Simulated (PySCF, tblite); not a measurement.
# C5H10BF: geometry, infrared bands and NMR shifts

Aim: predict the infrared bands and NMR shifts of C5H10BF (`C/C=C\[C@H](C)BF`).

The runs use tblite 0.8.0 and PySCF 2.14.0, with density-fitted response routines of our own; the level of theory stands in each step. All values are computed, except where a source is named. Atoms are numbered from 0 throughout.

**1. The molecule as given**

17 atoms, charge 0, multiplicity 1; geometry from: force field or distance geometry start.

Bonds of the start (Å): C0–C1 1.50, C1–C2 1.34, C2–C3 1.52, C3–C4 1.54, C3–B5 1.59, B5–F6 1.45, C0–H7 1.12, C0–H8 1.11, C0–H9 1.11, C1–H10 1.09, C2–H11 1.09, C3–H12 1.11, C4–H13 1.10, C4–H14 1.11, C4–H15 1.12, B5–H16 1.17.

**2. Optimising the geometry with GFN2-xTB**

What the job is given:

```
{"job": {"kind": "relax", "xc": "GFN2-xTB", "basis": "xTB"}, "charge": 0, "multiplicity": 1}
C      2.257800     0.354400    -0.460700
C      1.454300    -0.914800    -0.463400
C      0.177400    -1.000000    -0.078400
C     -0.662800     0.200100     0.340900
C     -1.800500    -0.258200     1.278400
B     -1.263800     0.928200    -0.940100
F     -0.926800     2.313200    -1.204900
H      2.332100     0.769800     0.574000
H      3.279600     0.154400    -0.833900
H      1.765300     1.102600    -1.122000
H      1.957900    -1.831500    -0.770500
H     -0.314900    -1.974400    -0.126500
H     -0.042200     0.915000     0.928100
H     -1.377100    -0.760800     2.166300
H     -2.483500    -0.957100     0.753000
H     -2.391400     0.622800     1.626000
H     -1.968500     0.348300    -1.676200
```

The run is started by

```
OMP_NUM_THREADS=1 python probes_run.py task.json out
```

This one command runs all jobs of the session in turn.

The program printed:

```text
step      E/eV     max force
  0    -592.40836    3.364
  1    -592.65313    1.888
  2    -592.69919    2.416
  3    -592.74651    0.564
  4    -592.76108    0.308
  5    -592.77284    0.221
  6    -592.77552    0.183
  7    -592.78001    0.118
  8    -592.78137    0.094
  9    -592.78204    0.052
 10    -592.78245    0.048
 11    -592.78289    0.064
 12    -592.78319    0.055
 13    -592.78344    0.041
 14    -592.78370    0.040
 15    -592.78406    0.048
 16    -592.78446    0.055
 17    -592.78485    0.054
 18    -592.78527    0.056
 19    -592.78585    0.076
 20    -592.78671    0.090
 21    -592.78774    0.086
 22    -592.78866    0.070
 23    -592.78934    0.059
 24    -592.78998    0.083
 25    -592.79080    0.090
 26    -592.79161    0.087
 27    -592.79224    0.095
 28    -592.79277    0.077
 29    -592.79336    0.074
 30    -592.79414    0.089
 31    -592.79513    0.093
 32    -592.79601    0.169
 33    -592.79766    0.168
 34    -592.79973    0.136
 35    -592.80365    0.167
 36    -592.80400    0.236
 37    -592.80576    0.086
 38    -592.80649    0.094
 39    -592.80717    0.110
 40    -592.80830    0.111
 41    -592.80924    0.094
 42    -592.80996    0.045
 43    -592.81032    0.044
 44    -592.81063    0.049
 45    -592.81100    0.052
 46    -592.81137    0.047
 47    -592.81165    0.035
 48    -592.81181    0.056
 49    -592.81197    0.035
 50    -592.81212    0.026
 51    -592.81230    0.018
 52    -592.81237    0.020
 53    -592.81244    0.021
 54    -592.81251    0.020
 55    -592.81259    0.018
 56    -592.81266    0.021
 57    -592.81273    0.024
 58    -592.81281    0.028
 59    -592.81294    0.032
 60    -592.81313    0.036
 61    -592.81337    0.039
 62    -592.81364    0.035
 63    -592.81396    0.045
 64    -592.81438    0.058
 65    -592.81484    0.053
 66    -592.81520    0.033
 67    -592.81540    0.033
 68    -592.81553    0.034
 69    -592.81564    0.029
 70    -592.81574    0.020
 71    -592.81581    0.015
 72    -592.81584    0.010
 73    -592.81586    0.011
 74    -592.81588    0.011
 75    -592.81590    0.009
```

The steps of the relaxation: (not every step is listed)

```csv
step,energy from step 0 (eV),largest force (eV/Å)
0,0.0000,3.3635
1,-0.2448,1.8881
2,-0.2908,2.4160
3,-0.3381,0.5636
4,-0.3527,0.3084
5,-0.3645,0.2212
6,-0.3672,0.1831
7,-0.3716,0.1175
8,-0.3730,0.0945
14,-0.3753,0.0399
20,-0.3783,0.0902
26,-0.3832,0.0868
32,-0.3877,0.1689
38,-0.3981,0.0942
44,-0.4023,0.0488
50,-0.4038,0.0258
56,-0.4043,0.0206
62,-0.4053,0.0355
68,-0.4072,0.0337
70,-0.4074,0.0195
71,-0.4075,0.0150
72,-0.4075,0.0103
73,-0.4075,0.0107
74,-0.4075,0.0112
75,-0.4075,0.0088
```

Close pairs (by a distance rule), those that changed most:

```
  bond  before (Å)  after (Å)  change (Å)
 B5–F6       1.450      1.319      -0.131
C4–H15       1.116      1.088      -0.029
 C0–H7       1.117      1.091      -0.027
 C0–H9       1.113      1.088      -0.025
C4–H14       1.110      1.087      -0.022
C3–H12       1.114      1.093      -0.021
 C0–H8       1.106      1.086      -0.020
C4–H13       1.105      1.088      -0.016
```

The end geometry stands in the next job.

**3. Harmonic vibrations with GFN2-xTB**

What the job is given:

```
{"job": {"kind": "ir", "xc": "GFN2-xTB", "basis": "xTB"}, "charge": 0, "multiplicity": 1}
C      2.253693     0.385269    -0.367764
C      1.405425    -0.840528    -0.497083
C      0.118513    -0.907582    -0.180138
C     -0.709543     0.237988     0.356408
C     -1.759979    -0.271690     1.345294
B     -1.272073     0.850648    -0.991471
F     -0.582122     1.794760    -1.601460
H      2.302188     0.709067     0.672631
H      3.265312     0.194380    -0.714143
H      1.836290     1.205339    -0.949066
H      1.900085    -1.728792    -0.866488
H     -0.421918    -1.834116    -0.317687
H     -0.043480     0.934273     0.872397
H     -1.282109    -0.783105     2.178893
H     -2.441940    -0.965041     0.858787
H     -2.341007     0.559344     1.738577
H     -2.234334     0.471815    -1.547600
```

The program printed:

```text
mode    cm-1     km/mol
  1      41.1      0.55
  2      72.0      0.37
  3      83.0      0.45
  4     145.5      6.80
  5     197.7      0.21
  6     205.7      1.18
  7     255.0      0.78
  8     296.4      6.87
  9     420.6      1.47
 10     454.4      9.78
 11     591.2      1.96
 12     716.4     54.77
 13     741.5     87.62
 14     877.2     17.67
 15     917.5     13.50
 16     920.1     10.42
 17    1013.7      7.97
 18    1035.7      4.22
 19    1041.7     43.47
 20    1051.8      1.41
 21    1069.6      3.25
 22    1104.7     15.24
 23    1135.5     10.32
 24    1182.2     25.10
 25    1246.9    120.61
 26    1263.4     79.32
 27    1308.0     93.23
 28    1357.3     35.97
 29    1407.6      7.09
 30    1411.1      2.92
 31    1483.5      3.06
 32    1489.5      4.18
 33    1503.4      4.63
 34    1504.5      2.38
 35    1698.0      5.94
 36    2611.7    136.70
 37    2960.6     24.02
 38    2990.6     21.02
 39    3021.7     36.34
 40    3027.2      5.19
 41    3033.6     39.80
 42    3039.0     29.20
 43    3049.0      3.06
 44    3055.7     44.63
 45    3069.4     85.95
```

The strongest bands and the atoms that carry them (share of the mass-weighted mode):

| cm⁻¹ | km/mol | atoms |
| --- | --- | --- |
| 716 | 54.8 | H16 30 %, B5 22 %, H10 20 %, H11 13 % |
| 742 | 87.6 | H10 25 %, H16 25 %, B5 21 %, H11 12 % |
| 1247 | 120.6 | B5 22 %, H11 19 %, H10 15 %, H12 15 % |
| 1263 | 79.3 | H10 28 %, H12 23 %, H11 19 %, B5 15 % |
| 1308 | 93.2 | H12 26 %, B5 16 %, C3 14 %, H10 14 % |
| 2612 | 136.7 | H16 92 % |
| 3056 | 44.6 | H8 47 %, H11 30 %, H10 16 % |
| 3069 | 86.0 | H11 50 %, H10 36 % |

**4. Shielding tensors: PBE0/pcSseg-1**

Settings changed since step 3:

```diff
@@ -1,2 +1,2 @@
-{"job": {"kind": "ir", "xc": "GFN2-xTB", "basis": "xTB"}, "charge": 0, "multiplicity": 1}
+{"job": {"kind": "nmr", "xc": "PBE0", "basis": "pcSseg-1"}, "charge": 0, "multiplicity": 1}
 C      2.253693     0.385269    -0.367764
```

With the program's defaults for keys left out, this is: GIAO PBE0/pcSseg-1 NMR shielding, non-relativistic, gas phase.

The program printed:

```text
coarse grid: 13808 points
cycle   1  E = -320.7546361505  dE =  6.219e-01  |g| = 5.459e-01  |ddm| = 3.486e+00
cycle   2  E = -320.7276547096  dE =  2.698e-02  |g| = 7.111e-01  |ddm| = 9.181e-01
cycle   3  E = -320.8171519293  dE = -8.950e-02  |g| = 7.526e-02  |ddm| = 5.135e-01
cycle   4  E = -320.8180541175  dE = -9.022e-04  |g| = 3.018e-02  |ddm| = 7.067e-02
cycle   5  E = -320.8182396243  dE = -1.855e-04  |g| = 6.627e-03  |ddm| = 2.811e-02
cycle   6  E = -320.8182471614  dE = -7.537e-06  |g| = 3.706e-03  |ddm| = 8.382e-03
cycle   7  E = -320.8182505743  dE = -3.413e-06  |g| = 4.918e-04  |ddm| = 3.110e-03
final grid: 132576 points
cycle   8  E = -320.8644139782  dE = -5.879e-05  |g| = 8.105e-03  |ddm| = 3.134e-02
cycle   9  E = -320.8644110360  dE =  2.942e-06  |g| = 8.816e-03  |ddm| = 1.452e-02
cycle  10  E = -320.8644309588  dE = -1.992e-05  |g| = 4.116e-04  |ddm| = 7.575e-03
cycle  11  E = -320.8644309927  dE = -3.387e-08  |g| = 1.862e-04  |ddm| = 5.827e-04
cycle  12  E = -320.8644309991  dE = -6.414e-09  |g| = 9.052e-05  |ddm| = 2.018e-04
cycle  13  E = -320.8644310011  dE = -1.982e-09  |g| = 1.657e-05  |ddm| = 8.431e-05
cycle  14  E = -320.8644310011  dE = -6.753e-11  |g| = 3.355e-06  |ddm| = 1.749e-05
converged SCF energy = -320.8644310011

GIAO shielding tensors (ppm)
atom      isotropic    diamagn.    paramagn.     s11        s22        s33       span
  0 C      170.969     249.934     -78.965    156.576    172.538    183.792     27.216
  1 C       47.595     255.876    -208.281    -68.445     52.038    159.192    227.637
  2 C       52.372     259.304    -206.933    -57.941     74.825    140.231    198.173
  3 C      152.707     252.575     -99.868    128.697    157.579    171.844     43.148
  4 C      170.199     245.187     -74.987    159.195    164.691    186.712     27.516
  5 B       50.836     191.106    -140.270      1.802     67.156     83.551     81.749
  6 F      200.902     468.649    -267.747     26.542    105.052    471.111    444.569
  7 H       29.840      30.939      -1.099     25.647     28.874     34.998      9.350
  8 H       30.003      28.562       1.441     25.857     27.944     36.207     10.350
  9 H       29.570      31.135      -1.566     24.096     29.834     34.778     10.683
 10 H       25.468      31.830      -6.362     22.991     24.956     28.457      5.465
 11 H       26.456      34.187      -7.731     24.330     25.867     29.170      4.840
 12 H       29.501      34.857      -5.356     25.424     30.272     32.807      7.383
 13 H       30.562      29.620       0.942     26.292     28.721     36.674     10.382
 14 H       30.433      29.963       0.470     26.778     28.341     36.182      9.404
 15 H       30.488      28.878       1.609     25.847     28.051     37.565     11.718
 16 H       26.643      30.025      -3.382     25.007     25.303     29.618      4.611
```

Run time: 55 s. Hardware: 1 thread of Arm Neoverse N1, shared host; peak memory 0.76 GiB.

The references, computed at this level on geometries of the same kind, shield at (ppm): 1H TMS 31.72, 13C TMS 186.9, 19F CFCl3 170.9, 11B BF3·OEt2 100.1. Their shielding less the atom's gives the shift. The references are single molecules in the gas phase, so shifts against H2O, NH3, PH3, H3PO4 or CFCl3 are not on the usual liquid scales and can be off by tens of ppm. Atoms listed in one row are averaged.

```csv
atoms,environment,σ (ppm),δ (ppm),δ scaled to CDCl3
C1,alkene CH,47.6,139.3,134.1
C2,alkene CH,52.4,134.6,129.4
C3,allylic sp3 CH bonded to B,152.7,34.2,31.5
C4,methyl carbon,170.2,16.7,14.4
C0,allylic methyl carbon,171.0,16.0,13.7
H10,hydrogen on an alkene CH,25.47,6.25,6.00
H11,hydrogen on an alkene CH,26.46,5.26,5.07
H16,"hydrogen on a boron bonded to C, F",26.64,5.07,–
H12,hydrogen on an allylic sp3 CH bonded to B,29.50,2.22,2.19
"H7, H8, H9",hydrogen on an allylic methyl carbon,29.80,1.91,1.91
"H13, H14, H15",hydrogen on a methyl carbon,30.49,1.22,1.26
B5,"boron bonded to C, F, H",50.8,49.2,–
F6,fluorine bonded to B,200.9,-30.0,–
```

The scaled column applies a straight-line fit of computed shieldings to shifts measured in CDCl3, and one for carbons that bear F (root-mean-square error 0.16 ppm for H, 1.9 ppm for C).

The run also stored atomic charges by several schemes (e):

```
atoms  Mulliken    IAO  Hirshfeld  ESP fit
   C0     -0.24  -0.44      -0.12    -0.48
   C1     -0.18  -0.14      -0.04     0.17
   C2     -0.20  -0.15      -0.05    -0.56
   C3     -0.46  -0.28      -0.10     0.32
   C4     -0.20  -0.41      -0.12    -0.51
   B5      0.56   0.41       0.23     0.34
   F6     -0.29  -0.30      -0.12    -0.24
```

Mayer bond orders: C0–C1 1.06, C1–C2 1.92, C2–C3 0.99, C3–C4 1.04, C3–B5 0.92, B5–F6 1.13.

The fields below are evaluated on a grid from the run's orbitals.

Frontier orbitals at PBE0/pcSseg-1, with the share of their density that lies nearest to each atom:

| orbital | energy (eV) | lies on |
| --- | --- | --- |
| HOMO | -7.00 | C1, C2 about 29 % each; C3 8 %; B5 7 % |
| LUMO | -0.78 | B5 37 %; C1 15 %; H16 10 % |

ELF in a plane through or near 6 of the atoms.

Values, 10 rows by 14 columns:
```
0.00 0.00 0.00 0.00 0.00 0.00 0.00 0.00 0.00 0.00 0.00 0.00 0.00 0.00
0.00 0.00 0.00 0.00 0.00 0.00 0.01 0.08 0.00 0.00 0.00 0.00 0.00 0.00
0.00 0.00 0.00 0.00 0.00 0.02 0.65 0.84 0.23 0.02 0.00 0.00 0.00 0.00
0.00 0.00 0.00 0.05 0.95 0.08 0.56 0.68 0.17 0.16 0.01 0.00 0.00 0.00
0.00 0.00 0.22 0.29 0.95 0.92 0.01 0.67 0.93 0.09 0.05 0.01 0.00 0.00
0.00 0.00 0.99 1.00 0.27 0.73 0.11 0.66 0.75 0.21 0.64 0.08 0.00 0.00
0.00 0.00 0.19 0.37 0.12 0.31 0.49 0.19 0.30 0.86 0.37 0.04 0.00 0.00
0.00 0.00 0.00 0.00 0.00 0.06 0.23 0.01 0.28 0.94 0.19 0.00 0.00 0.00
0.00 0.00 0.00 0.00 0.00 0.00 0.00 0.00 0.00 0.00 0.00 0.00 0.00 0.00
0.00 0.00 0.00 0.00 0.00 0.00 0.00 0.00 0.00 0.00 0.00 0.00 0.00 0.00
```
The map spans 11.9 Å across and 10.1 Å up, centred on the molecule. Atoms in the plane (x, y in Å): C0 (-2.3, 0.0), C3 (0.8, 0.1), C4 (2.1, -0.7), F6 (0.0, 2.5), H8 (-3.3, -0.2), H9 (-2.1, 1.0).

log10 of the density (e/Å³) in the same plane.

Values, 10 rows by 14 columns:
```
-4.0 -4.0 -4.0 -4.0 -4.0 -4.0 -4.0 -4.0 -4.0 -4.0 -4.0 -4.0 -4.0 -4.0
-4.0 -4.0 -4.0 -4.0 -4.0 -4.0 -2.5 -2.0 -2.9 -3.7 -4.0 -4.0 -4.0 -4.0
-4.0 -4.0 -4.0 -3.8 -3.2 -2.1 -0.4  0.4 -1.1 -2.2 -3.0 -4.0 -4.0 -4.0
-4.0 -4.0 -3.3 -2.3 -1.3 -1.4 -0.5  0.1 -0.6 -1.4 -2.5 -3.5 -4.0 -4.0
-4.0 -3.4 -2.0 -1.0  0.0 -0.4 -1.4 -0.2 -0.1 -1.1 -1.7 -2.5 -3.6 -4.0
-4.0 -3.0 -1.2  0.2  0.4  0.0 -0.7  0.1  0.2  0.2 -0.3 -1.6 -3.0 -4.0
-4.0 -3.6 -2.2 -1.4 -1.1 -0.8 -0.9 -1.0 -0.7  0.1 -0.6 -1.9 -3.2 -4.0
-4.0 -4.0 -4.0 -3.3 -2.6 -2.2 -2.1 -2.3 -1.7 -1.2 -1.9 -2.9 -4.0 -4.0
-4.0 -4.0 -4.0 -4.0 -4.0 -3.9 -3.8 -3.8 -3.3 -3.1 -3.4 -4.0 -4.0 -4.0
-4.0 -4.0 -4.0 -4.0 -4.0 -4.0 -4.0 -4.0 -4.0 -4.0 -4.0 -4.0 -4.0 -4.0
```
The map spans 11.9 Å across and 10.1 Å up, centred on the molecule. Atoms in the plane (x, y in Å): C0 (-2.3, 0.0), C3 (0.8, 0.1), C4 (2.1, -0.7), F6 (0.0, 2.5), H8 (-3.3, -0.2), H9 (-2.1, 1.0).

On the surface of density 0.002 e/bohr³ the electrostatic potential runs from -0.81 V near F6 to 1.04 V near B5.

**5. Outcome**

```
                                                              quantity                                   value
                             strongest single infrared mode (GFN2-xTB)                   2612 cm⁻¹, 137 km/mol
                                          zero-point energy (GFN2-xTB)                           87.3 kcal/mol
                                13C shifts against TMS (PBE0/pcSseg-1)      139.3, 134.6, 34.2, 16.7, 16.0 ppm
1H shifts against TMS (PBE0/pcSseg-1, means over atoms taken as alike)  6.25, 5.26, 5.07, 2.22, 1.91, 1.22 ppm
                           11B shifts against BF3·OEt2 (PBE0/pcSseg-1)                                49.2 ppm
                              19F shifts against CFCl3 (PBE0/pcSseg-1)                               -30.0 ppm
                                 surface potential, least and greatest                      -0.81 V and 1.04 V
```

**Reading.** Over 75 steps the energy fell by 0.408 eV; of the close pairs, B5–F6 changed most, 1.450 to 1.319 Å. No mode is imaginary among the 45: a minimum at this level. The strongest single mode, at 2612 cm⁻¹, moves mainly H16. Unscaled tight-binding wavenumbers are off by several per cent, some by more. Its intensities can rank the bands wrongly. At PBE0/pcSseg-1: Shielding is most anisotropic at F6 (span 445 ppm, paramagnetic term -268 ppm). At PBE0/pcSseg-1, counted by nearest atom on the grid, the HOMO lies on C1, C2 about 29 % each; C3 8 %, the LUMO on B5 37 %; C1 15 %.
